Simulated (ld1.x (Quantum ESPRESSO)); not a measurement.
# A PAW potential for platinum, from input to tests

Do these settings give a usable potential? It is generated, then checked for transferability, scattering, ghosts and hardness.

The numbers are computed with ld1.x (Quantum ESPRESSO) 7.5 (PBE, scalar-relativistic, spin-unpolarised reference atom).

### Step 1. Settings

Typed settings, in words:

- element: platinum (Pt, Z = 78)
- type: PAW
- frozen core: [Kr] 4d10 4f14
- valence charge: 18
- reference configuration: 5s2 5p6 5d9 6s1 6p0
- partial waves: 5s (bound): rcut 1.85, rcutus 1.95 bohr; 6s (bound): rcut 1.85, rcutus 1.95 bohr; 5p (bound): rcut 1.45, rcutus 1.75 bohr; 6p (bound, empty): rcut 1.45, rcutus 1.75 bohr; 5d (bound): rcut 1.45, rcutus 1.65 bohr; 5d channel at 0.1 Ry: rcut 1.45, rcutus 1.65 bohr
- local potential: all-electron potential smoothed inside 1.60 bohr (lloc = -1)
- core correction: Bessel-smoothed model core inside 1.00 bohr
- augmentation charge: PSQ, radius 1.55 bohr

The outer shells as boxes (Hund's rule for the drawing; the calculation is spin-unpolarised):

```
[Kr] core
4d [↑↓][↑↓][↑↓][↑↓][↑↓]
4f [↑↓][↑↓][↑↓][↑↓][↑↓][↑↓][↑↓]
5s [↑↓]
5p [↑↓][↑↓][↑↓]
5d [↑↓][↑↓][↑↓][↑↓][↑ ]
6s [↑ ]
6p [  ][  ][  ]
```

An earlier all-electron run gives the scale for the radii.

All-electron outer shells of the reference configuration (PBE, scalar-relativistic, ld1.x):

```tsv
shell	level (eV)	outermost node (bohr)	outermost maximum (bohr)
4d	-306.83	0.20	0.42
5s	-101.82	0.49	0.87
4f	-70.08	–	0.38
5p	-56.02	0.53	0.98
5d	-6.14	0.57	1.26
6s	-5.66	1.14	2.38
6p	-0.84	1.36	3.69
```

### Step 2. Generation

File Pt.in:

```
 &input
   title='Pt', zed=78., rel=1, dft='PBE', iswitch=3,
   config='[Xe] 4f14 5d9 6s1 6p0',
   nld=3, rlderiv=2.15, eminld=-9.0, emaxld=5.0, deld=0.04
 /
 &inputp
   pseudotype=3, lpaw=.true., tm=.true., lloc=-1, rcloc=1.60,
   nlcc=.true., new_core_ps=.true., rcore=1.00,
   which_augfun='PSQ', rmatch_augfun=1.55,
   file_pseudopw='Pt.UPF', file_wfcaegen='ae.wfc', file_wfcncgen='nc.wfc', file_beta='beta', file_chi='chi', file_wfcusgen='us.wfc'
 /
6
5S  1  0   2.00   0.00  1.85  1.95  0.0
6S  2  0   1.00   0.00  1.85  1.95  0.0
5P  2  1   6.00   0.00  1.45  1.75  0.0
6P  3  1   0.00   0.00  1.45  1.75  0.0
5D  3  2   9.00   0.00  1.45  1.65  0.0
5D  3  2   0.00   0.10  1.45  1.65  0.0
 &test
   configts(1)='5s2 5p6 5d9 6s1 6p0'
 /
```

Launch:

```bash
ld1.x < Pt.in > Pt.out
```

The output, Pt.out (without the banner and most projector matrices):

```text
     Program LD1 v.7.5
     --------------------------- All-electron run ----------------------------

     Pt
     scalar relativistic calculation

     atomic number is 78.00
     dft =PBE   lsd =0 sic =0 latt =0  beta=0.20 tr2=1.0E-14
     Exchange-correlation= PBE
                           (   1   4   3   4   0   0   0)
     mesh =1277 r(mesh) =  98.81913 a.u. xmin = -7.00 dx = 0.01250
     1 Ry =  13.60569312 eV, c = 137.03599908

     n l     nl                  e(Ry)          e(Ha)          e(eV)
     1 0     1S 1( 2.00)     -5765.1789     -2882.5894    -78439.2542
     2 0     2S 1( 2.00)     -1012.7710      -506.3855    -13779.4512
     2 1     2P 1( 6.00)      -877.5779      -438.7889    -11940.0552
     3 0     3S 1( 2.00)      -237.8928      -118.9464     -3236.6959
     3 1     3P 1( 6.00)      -198.5305       -99.2653     -2701.1453
     4 0     4S 1( 2.00)       -51.1201       -25.5601      -695.5248
     4 1     4P 1( 6.00)       -38.2145       -19.1072      -519.9347
     3 2     3D 1(10.00)      -155.8883       -77.9441     -2120.9682
     5 0     5S 1( 2.00)        -7.4835        -3.7418      -101.8186
     5 1     5P 1( 6.00)        -4.1173        -2.0586       -56.0182
     4 2     4D 1(10.00)       -22.5518       -11.2759      -306.8335
     4 3     4F 1(14.00)        -5.1506        -2.5753       -70.0775
     5 2     5D 1( 9.00)        -0.4514        -0.2257        -6.1410
     6 0     6S 1( 1.00)        -0.4159        -0.2080        -5.6590
     6 1     6P 1( 0.00)        -0.0618        -0.0309        -0.8404

     final scf error:  8.4E-15 reached in  33 iterations

     Etot =  -36827.040744 Ry,  -18413.520372 Ha, -501057.414987 eV

     Ekin =   41083.472486 Ry,   20541.736243 Ha,  558969.119073 eV
     Encl =  -91527.342179 Ry,  -45763.671089 Ha,-1245292.930048 eV
     Eh   =   14325.193858 Ry,    7162.596929 Ha,  194904.191556 eV
     Exc  =    -708.364909 Ry,    -354.182454 Ha,   -9637.795568 eV

     normalization and overlap integrals

     s(1S/1S) =  1.000000  <r> =   0.0171  <r2> =    0.0004  r(max) =   0.0106
     s(2S/2S) =  1.000000  <r> =   0.0723  <r2> =    0.0062  r(max) =   0.0612
     s(2P/2P) =  1.000000  <r> =   0.0652  <r2> =    0.0052  r(max) =   0.0507
     s(3S/3S) =  1.000000  <r> =   0.1871  <r2> =    0.0400  r(max) =   0.1726
     s(3P/3P) =  1.000000  <r> =   0.1882  <r2> =    0.0411  r(max) =   0.1726
     s(4S/4S) =  1.000000  <r> =   0.4150  <r2> =    0.1944  r(max) =   0.3890
     s(4P/4P) =  1.000000  <r> =   0.4419  <r2> =    0.2219  r(max) =   0.4089
     s(3D/3D) =  1.000000  <r> =   0.1704  <r2> =    0.0340  r(max) =   0.1396
     s(5S/5S) =  1.000000  <r> =   0.9525  <r2> =    1.0184  r(max) =   0.8657
     s(5P/5P) =  1.000000  <r> =   1.1047  <r2> =    1.3824  r(max) =   0.9810
     s(4D/4D) =  1.000000  <r> =   0.4682  <r2> =    0.2534  r(max) =   0.4193
     s(4F/4F) =  1.000000  <r> =   0.5162  <r2> =    0.3247  r(max) =   0.3842
     s(5D/5D) =  1.000000  <r> =   1.6991  <r2> =    3.5189  r(max) =   1.2596
     s(6S/6S) =  1.000000  <r> =   2.9330  <r2> =    9.9362  r(max) =   2.3828
     s(6P/6P) =  1.000000  <r> =   5.0579  <r2> =   31.0052  r(max) =   3.6906

     ------------------------ End of All-electron run ------------------------

     --------------------- Generating PAW atomic setup --------------------

      Generating local potential from pseudized AE potential:
      Matching radius rcloc =   1.6000

      Local pseudo, rcloc= 1.597 Estimated cut-off energy=    10.01 Ry

      Computing core charge for nlcc:

       r > 1.01 : true rho core
      Core charge pseudized with two Bessel functions
      Integrated core pseudo-charge :  12.96
      Wfc-us  5S rcutus= 1.951  Estimated cut-off energy=    15.50 Ry
      Wfc-us  6S rcutus= 1.951  Estimated cut-off energy=    31.42 Ry
      Wfc-us  5P rcutus= 1.765  Estimated cut-off energy=    27.63 Ry
      Wfc-us  6P rcutus= 1.765  Estimated cut-off energy=    50.85 Ry
      Wfc-us  5D rcutus= 1.638  Estimated cut-off energy=    42.60 Ry
      Wfc-us  5D rcutus= 1.638  Estimated cut-off energy=    44.23 Ry

     Required augmentation: PSQ   radius:    1.550000

     Q pseudized with Bessel functions
     Expected ecutrho=     180.0589 due to l1=  2   l2=  2

     Estimated PAW energy = -916.359678 Ryd

     The PAW screened D coefficients
     0.89596     6.29336     0.00000     0.00000     0.00000     0.00000
     6.29336     5.92732     0.00000     0.00000     0.00000     0.00000
     0.00000     0.00000     0.28430     0.91035     0.00000     0.00000
     0.00000     0.00000     0.91035     0.25344     0.00000     0.00000
     0.00000     0.00000     0.00000     0.00000     0.06756     0.04890
     0.00000     0.00000     0.00000     0.00000     0.04890     0.03667

     The PAW descreened D coefficients (US)
     3.68630     0.10592     0.00000     0.00000     0.00000     0.00000
     0.10592    -3.09378     0.00000     0.00000     0.00000     0.00000
     0.00000     0.00000     2.41680    -0.55203     0.00000     0.00000
     0.00000     0.00000    -0.55203    -0.84815     0.00000     0.00000
     0.00000     0.00000     0.00000     0.00000     0.69548     0.46778
     0.00000     0.00000     0.00000     0.00000     0.46778     0.32052

     ------------------- End of pseudopotential generation -------------------

     [... the all-electron block is printed once more ...]


     Computing logarithmic derivative in   2.14269
     Computing logarithmic derivative in   2.14269
     Computing the partial wave expansion
     R is outside the sphere for l=    0 j= 0.00
     R is outside the sphere for l=    0 j= 0.00
     R is outside the sphere for l=    1 j= 0.00
     R is outside the sphere for l=    1 j= 0.00
     R is outside the sphere for l=    2 j= 0.00
     R is outside the sphere for l=    2 j= 0.00

     ---------------------- Testing the pseudopotential ----------------------

     Pt
     scalar relativistic calculation

     atomic number is 78.00   valence charge is 18.00
     dft = SLA  PW   PBX  PBC   lsd =0 sic =0 latt =0  beta=0.20 tr2=1.0E-14
     mesh =1277 r(mesh) =  98.81913 xmin = -7.00 dx = 0.01250

     n l     nl             e AE (Ry)        e PS (Ry)    De AE-PS (Ry)
     1 0     5S   1( 2.00)       -7.48353       -7.48350       -0.00003
     2 1     5P   1( 6.00)       -4.11726       -4.11724       -0.00002
     3 2     5D   1( 9.00)       -0.45135       -0.45135       -0.00001
     2 0     6S   1( 1.00)       -0.41593       -0.41593       -0.00000
     3 1     6P   1( 0.00)       -0.06177       -0.06177       -0.00000

     eps = 4.6E-15  iter =  6

     Etot =  -36827.040744 Ry,  -18413.520372 Ha, -501057.414987 eV
     Etotps =  -916.359698 Ry,    -458.179849 Ha,  -12467.708840 eV

     Ekin =     412.177035 Ry,     206.088517 Ha,    5607.954250 eV
     Encl =    -823.693584 Ry,    -411.846792 Ha,  -11206.922128 eV
     Ehrt =     203.521852 Ry,     101.760926 Ha,    2769.055856 eV
     Ecxc =    -708.365001 Ry,    -354.182500 Ha,   -9637.796818 eV
     (Ecc =     -35.424332 Ry,     -17.712166 Ha,    -481.972589 eV)

     ---------------------- End of pseudopotential test ----------------------
```

Wall time 2.5 s (1 thread, shared host). This counts the later configuration tests of the new file too.

Partial waves on a coarse radial grid (AE all-electron, PS pseudo):

```
r (bohr)    5s AE   5s PS    6s AE    6s PS
   0.098   0.2232  0.1857   0.0652   0.2723
   0.195   0.1435  0.3619   0.0381   0.5200
   0.292  -0.6068  0.5237  -0.1763   0.7269
   0.390  -0.5518  0.6661  -0.1463   0.8791
   0.488  -0.0037  0.7823   0.0248   0.9646
   0.585   0.5667  0.8681   0.1880   0.9808
   0.682   0.9690  0.9229   0.2828   0.9323
   0.780   1.1776  0.9467   0.3020   0.8268
   0.878   1.2286  0.9405   0.2605   0.6781
   0.975   1.1761  0.9076   0.1799   0.5038
   1.072   1.0662  0.8527   0.0785   0.3186
   1.170   0.9297  0.7797  -0.0315   0.1347
   1.268   0.7889  0.6950  -0.1395  -0.0343
   1.365   0.6575  0.6052  -0.2389  -0.1795
   1.463   0.5388  0.5141  -0.3285  -0.3006
   1.560   0.4374  0.4279  -0.4052  -0.3952
   1.658   0.3512  0.3487  -0.4706  -0.4686
   1.755   0.2807  0.2804  -0.5236  -0.5238
   1.852   0.2230  0.2230  -0.5660  -0.5661
   1.950   0.1759  0.1759  -0.5991  -0.5991
   2.047   0.1386  0.1386  -0.6232  -0.6232
   2.145   0.1087  0.1087  -0.6399  -0.6399
   2.242   0.0851  0.0851  -0.6500  -0.6500
   2.340   0.0664  0.0664  -0.6546  -0.6546
   2.438   0.0517  0.0517  -0.6543  -0.6543
   2.535   0.0402  0.0402  -0.6500  -0.6500
```

### Step 3. Transferability test

File Pt.test.in:

```
 &input
   title='Pt', zed=78., rel=1, dft='PBE', iswitch=2,
   config='[Xe] 4f14 5d9 6s1 6p0'
 /
 &test
   file_pseudo='Pt.UPF', nconf=8,
   configts(1)='5s2 5p6 5d9 6s1 6p0',
   configts(2)='5s2 5p6 5d9 6s0 6p0',
   configts(3)='5s2 5p6 5d8 6s0 6p0',
   configts(4)='5s2 5p6 5d7 6s0 6p0',
   configts(5)='5s2 5p6 5d9 6s0 6p1',
   configts(6)='5s2 5p5 5d9 6s1 6p0',
   configts(7)='5s2 5p6 5d8 6s2 6p0',
   configts(8)='5s2 5p6 5d10 6s0 6p0'
 /
```

Launch:

```bash
ld1.x < Pt.test.in > Pt.test.out
```

Pt.test.out, the pseudopotential blocks:

```text
     ---------------------- Testing the pseudopotential ----------------------

     Pt
     scalar relativistic calculation

     atomic number is 78.00   valence charge is 18.00
     dft =SLA  PW   PBX  PBC   lsd =0 sic =0 latt =0  beta=0.20 tr2=1.0E-14
     mesh =1277 r(mesh) =  98.81913 xmin = -7.00 dx = 0.01250

     n l     nl             e AE (Ry)        e PS (Ry)    De AE-PS (Ry)
     1 0     5S   1( 2.00)       -7.48353       -7.48350       -0.00003
     2 1     5P   1( 6.00)       -4.11726       -4.11724       -0.00002
     3 2     5D   1( 9.00)       -0.45135       -0.45135       -0.00001
     2 0     6S   1( 1.00)       -0.41593       -0.41593       -0.00000
     3 1     6P   1( 0.00)       -0.06177       -0.06177       -0.00000

     eps = 4.6E-15  iter =  6

     Etot =  -36827.040744 Ry,  -18413.520372 Ha, -501057.414987 eV
     Etotps =  -916.359698 Ry,    -458.179849 Ha,  -12467.708840 eV

     Ekin =     412.177035 Ry,     206.088517 Ha,    5607.954250 eV
     Encl =    -823.693584 Ry,    -411.846792 Ha,  -11206.922128 eV
     Ehrt =     203.521852 Ry,     101.760926 Ha,    2769.055856 eV
     Ecxc =    -708.365001 Ry,    -354.182500 Ha,   -9637.796818 eV
     (Ecc =     -35.424332 Ry,     -17.712166 Ha,    -481.972589 eV)

     ---------------------- End of pseudopotential test ----------------------

     ---------------------- Testing the pseudopotential ----------------------

     Pt
     [...]
     n l     nl             e AE (Ry)        e PS (Ry)    De AE-PS (Ry)
     1 0     5S   1( 2.00)       -8.08868       -8.08847       -0.00022
     2 1     5P   1( 6.00)       -4.72626       -4.72603       -0.00023
     3 2     5D   1( 9.00)       -1.05131       -1.05123       -0.00008
     2 0     6S   1( 0.00)       -0.94666       -0.94665       -0.00001
     3 1     6P   1( 0.00)       -0.48931       -0.48942        0.00011

     eps = 1.2E-15  iter = 26

     Etot =  -36826.365005 Ry,  -18413.182502 Ha, -501048.221089 eV
     Etotps =  -915.683698 Ry,    -457.841849 Ha,  -12458.511397 eV
     dEtot_ae =       0.675739 Ry
     dEtot_ps =       0.676000 Ry,   Delta E=      -0.000261 Ry

     [...]
     ---------------------- End of pseudopotential test ----------------------

     ---------------------- Testing the pseudopotential ----------------------

     Pt
     [...]
     n l     nl             e AE (Ry)        e PS (Ry)    De AE-PS (Ry)
     1 0     5S   1( 2.00)       -9.02316       -9.02327        0.00011
     2 1     5P   1( 6.00)       -5.64791       -5.64764       -0.00027
     3 2     5D   1( 8.00)       -1.90197       -1.90175       -0.00022
     2 0     6S   1( 0.00)       -1.62679       -1.62649       -0.00030
     3 1     6P   1( 0.00)       -1.05468       -1.05535        0.00067

     eps = 7.4E-15  iter = 18

     Etot =  -36824.897554 Ry,  -18412.448777 Ha, -501028.255408 eV
     Etotps =  -914.216263 Ry,    -457.108131 Ha,  -12438.545920 eV
     dEtot_ae =       2.143189 Ry
     dEtot_ps =       2.143435 Ry,   Delta E=      -0.000246 Ry

     [...]
     ---------------------- End of pseudopotential test ----------------------

     ---------------------- Testing the pseudopotential ----------------------

     Pt
     [...]
     n l     nl             e AE (Ry)        e PS (Ry)    De AE-PS (Ry)
     1 0     5S   1( 2.00)      -10.07200      -10.07288        0.00088
     2 1     5P   1( 6.00)       -6.67718       -6.67742        0.00024
     3 2     5D   1( 7.00)       -2.84915       -2.84914       -0.00001
     2 0     6S   1( 0.00)       -2.37844       -2.37758       -0.00086
     3 1     6P   1( 0.00)       -1.70109       -1.70276        0.00167

     eps = 8.5E-15  iter = 12

     Etot =  -36822.529665 Ry,  -18411.264833 Ha, -500996.038641 eV
     Etotps =  -911.848072 Ry,    -455.924036 Ha,  -12406.325041 eV
     dEtot_ae =       4.511078 Ry
     dEtot_ps =       4.511626 Ry,   Delta E=      -0.000548 Ry

     [...]
     ---------------------- End of pseudopotential test ----------------------

     ---------------------- Testing the pseudopotential ----------------------

     Pt
     [...]
     n l     nl             e AE (Ry)        e PS (Ry)    De AE-PS (Ry)
     1 0     5S   1( 2.00)       -7.63424       -7.63389       -0.00035
     2 1     5P   1( 6.00)       -4.26994       -4.26928       -0.00066
     3 2     5D   1( 9.00)       -0.59640       -0.59593       -0.00046
     2 0     6S   1( 0.00)       -0.52392       -0.52369       -0.00023
     3 1     6P   1( 1.00)       -0.13489       -0.13499        0.00010

     eps = 5.4E-16  iter = 19

     Etot =  -36826.669673 Ry,  -18413.334837 Ha, -501052.366315 eV
     Etotps =  -915.988670 Ry,    -457.994335 Ha,  -12462.660755 eV
     dEtot_ae =       0.371071 Ry
     dEtot_ps =       0.371027 Ry,   Delta E=       0.000043 Ry

     [...]
     ---------------------- End of pseudopotential test ----------------------
```

3 tests gave no usable energy difference (5s2 5p5 5d9 6s1 6p0; 5s2 5p6 5d8 6s2 6p0; 5s2 5p6 5d10 6s0 6p0); the test run stopped with "negative rho".

Energies count from the reference configuration 5s2 5p6 5d9 6s1 6p0; the error is all-electron less pseudo.

| valence configuration | charge | ΔE all-electron (eV) | error AE − PS (meV) |
| --- | --- | --- | --- |
| 5s2 5p6 5d9 6s0 6p0 | +1 | 9.194 | -3.6 |
| 5s2 5p6 5d8 6s0 6p0 | +2 | 29.160 | -3.3 |
| 5s2 5p6 5d7 6s0 6p0 | +3 | 61.376 | -7.5 |
| 5s2 5p6 5d9 6s0 6p1 | 0 | 5.049 | +0.6 |

### Step 4. Logarithmic derivatives

Taken from the files of the generation run. The phase is arctan(r·u′/u) with u = r·R, unwrapped, with energies in Ry. A pole is an energy at which the radial function vanishes at the test radius. The pseudo phase is shifted by a multiple of π to meet the all-electron one at the reference energy. Levels narrower than the energy grid can be missing from the poles. Left out: p, d, where the overlap operator is not positive , so their phases aren't trusted. The last column is the largest difference on the grid between −1 and +1 Ry.

| channel | radius (bohr) | reference (Ry) | poles AE | poles PS | window around the reference with phases within 0.05 rad (Ry) | largest difference near zero (rad) |
| --- | --- | --- | --- | --- | --- | --- |
| s | 2.14 | -0.42 | -7.42, 4.43 | -7.42, 4.57 | the whole range | 0.002 |

Phases (rad) along the scan:

```csv
E (Ry),s AE,s PS
-9.00,1.388,1.388
-8.52,1.375,1.375
-8.04,1.345,1.346
-7.56,0.431,0.433
-7.08,-1.713,-1.713
-6.60,-1.747,-1.747
-6.12,-1.765,-1.764
-5.64,-1.780,-1.780
-5.16,-1.795,-1.795
-4.68,-1.812,-1.811
-4.20,-1.831,-1.831
-3.72,-1.854,-1.854
-3.24,-1.883,-1.883
-2.76,-1.921,-1.920
-2.28,-1.972,-1.971
-1.80,-2.045,-2.045
-1.32,-2.160,-2.160
-0.84,-2.360,-2.360
-0.36,-2.742,-2.742
0.12,-3.373,-3.372
0.60,-3.933,-3.931
1.08,-4.241,-4.238
1.56,-4.406,-4.403
2.04,-4.506,-4.502
2.52,-4.572,-4.568
3.00,-4.620,-4.616
3.48,-4.657,-4.652
3.96,-4.687,-4.682
4.44,-4.713,-4.706
4.92,-4.736,-4.728
```

### Step 5. Cutoff and ghost test in a Bessel basis

A separate test, outside the generator: the pseudo-atom's Hamiltonian at the reference potential is diagonalised in spherical Bessel functions j_l(qr) that vanish at 20 bohr, with q² up to the cutoff.

No cutoffs are read. The overlap operator is not positive in p, d (lowest eigenvalue -1.259), so the test is not defined there. The ghost test is not conclusive.

### Step 6. Outcome

```
                                                quantity                                                 value
                                                 cutoffs                                        not determined
                                            bound ghosts                                        not determined
                            largest test error (AE − PS)  -7.5 meV, for 5s2 5p6 5d7 6s0 6p0 (3 tests unsolved)
largest phase difference near zero energy, channels read                                             0.002 rad
         lowest eigenvalue of the overlap (Bessel basis)                                            -1.259 (d)
               density cutoff estimated by the generator                                                180 Ry
```

**Reading.** The overlap operator is not positive definite in p, d, so a plane-wave run would break down once the basis is large enough. The worst unpolarised test, 5s2 5p6 5d7 6s0 6p0, is off by 7.5 meV on 61.4 eV; by total energies transferability rates as good where solved. The test run broke off, so later configurations gave nothing; the verdict rests on few tests. No cutoffs are read. Ghosts could not be judged. Near zero energy the phases of the channels with partial waves that could be evaluated agree within 0.002 rad. These are tests on the free atom; a crystal test is still owed.
